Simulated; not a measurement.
I need a single point in a Gaussian basis of CH₆AlClSi₂, SMILES C[SiH]1[SiH2][Al]1[Cl]. Use the Python package of the program (0.2.0). Use: r2SCAN, def2-SVPD basis, multiplicity 1, D3BJ dispersion.

```
atom    x (Å)    y (Å)    z (Å)
   C  -1.3266  -0.9483   0.8426
  Si   0.2172   0.0612   0.8140
  Si   1.4331  -0.3206  -0.9766
  Al   0.3502   1.7543  -0.8688
  Cl  -0.3220   3.6938  -1.7162
   H  -1.1948  -1.8881   1.2729
   H  -2.1021  -0.3577   1.4404
   H  -1.7111  -1.0039  -0.2135
   H   0.9000   0.3585   2.1333
   H   2.9192  -0.1515  -0.7732
   H   0.9023  -1.2546  -1.9344
```

The script, `energy_ch6alclsi2.py`:
```python
from pathlib import Path

import dft as az

molecule = (
    az.Crystal.molecule()
    .atom("C", (-1.3266, -0.9483, 0.8426))
    .atom("Si", (0.2172, 0.0612, 0.814))
    .atom("Si", (1.4331, -0.3206, -0.9766))
    .atom("Al", (0.3502, 1.7543, -0.8688))
    .atom("Cl", (-0.322, 3.6938, -1.7162))
    .atom("H", (-1.1948, -1.8881, 1.2729))
    .atom("H", (-2.1021, -0.3577, 1.4404))
    .atom("H", (-1.7111, -1.0039, -0.2135))
    .atom("H", (0.9, 0.3585, 2.1333))
    .atom("H", (2.9192, -0.1515, -0.7732))
    .atom("H", (0.9023, -1.2546, -1.9344))
)

base = (
    molecule.calculation()
    .basis(gaussian="def2-SVPD")
    .functional("r2scan", dispersion="d3bj")
    .scf(lower_state_search="light")
    .orbitals()
)
out = base.run(threads=1, backend="cpu", runs_dir="ch6alclsi2_runs")
data = out.report

for key in ("converged", "free_energy_ev", "reference_energy_ev", "n_frozen", "n_occupied", "n_virtual"):
    print(f"{key:22s} {data[key]}")

state = data["mean_field"]["state"]
print(f"mean field: {state['energy']['hartree']:.7f} Ha, <S^2> = {abs(state['spin_squared']):.4f}, stability: {state.get('stability', {}).get('kind')}")

lines = Path(data["orbitals_path"]).read_text().splitlines()
field_of = lambda key: [line.split("=")[1].strip() for line in lines if line.startswith(key)]
orbitals = [(27.211386 * float(e), s, float(n)) for e, s, n in zip(field_of("Ene="), field_of("Spin="), field_of("Occup="))]
homo = max(e for e, _, n in orbitals if n > 0.5)
lumo = min(e for e, _, n in orbitals if n < 0.5)
for e, spin, n in sorted(orbitals):
    if homo - 10 < e < lumo + 5:
        print(f"{spin:6s} {e:10.3f} eV  occupation {n:.0f}")
```

```console
$ python energy_ch6alclsi2.py
DeckWarning: the engine holds no damping parameters fitted to this dispersion correction and functional, so the run takes those fitted to r2scan beside the three-body term, which d3bj leaves out (hamiltonian.dispersion, under Limitations)
converged              True
free_energy_ev         -35994.94027738443
reference_energy_ev    -35994.85058723721
n_frozen               0
n_occupied             [35, 35]
n_virtual              [132, 132]
mean field: -1322.7863609 Ha, <S^2> = 0.0000, stability: minimum
Alpha     -14.821 eV  occupation 2
Alpha     -12.052 eV  occupation 2
Alpha     -11.124 eV  occupation 2
Alpha     -10.512 eV  occupation 2
Alpha     -10.342 eV  occupation 2
Alpha      -9.587 eV  occupation 2
Alpha      -9.059 eV  occupation 2
Alpha      -8.575 eV  occupation 2
Alpha      -8.219 eV  occupation 2
Alpha      -8.132 eV  occupation 2
Alpha      -6.630 eV  occupation 2
Alpha      -4.961 eV  occupation 2
Alpha      -3.053 eV  occupation 0
Alpha      -2.097 eV  occupation 0
Alpha      -0.170 eV  occupation 0
Alpha       0.010 eV  occupation 0
Alpha       0.421 eV  occupation 0
Alpha       0.678 eV  occupation 0
Alpha       0.809 eV  occupation 0
Alpha       0.842 eV  occupation 0
Alpha       1.503 eV  occupation 0
Alpha       1.715 eV  occupation 0
Alpha       1.840 eV  occupation 0
```
(Warnings from the package without file and line.)

Notes:
- The settings weren't tested for convergence.
- The geometry is a force-field or estimated start, not a minimum of this method, and the basis set is short of its limit.
- Alpha marks a spatial orbital of a restricted run, filled by both spins.
- Total less reference energy is the dispersion correction.
- Levels such as HOMO and LUMO are orbital energies: with these approximate functionals they aren't the ionisation energy and electron affinity, and their gap isn't the fundamental gap.
- A dispersion term here runs with damping parameters fitted for another variant or functional.
- The whole script took 6.4 s on 1 thread of Intel(R) Xeon(R) 6975P-C (Granite Rapids), with other jobs on the host, peak memory 0.32 GiB.

(Lines on the test bed's own set-up are left out of the output.)
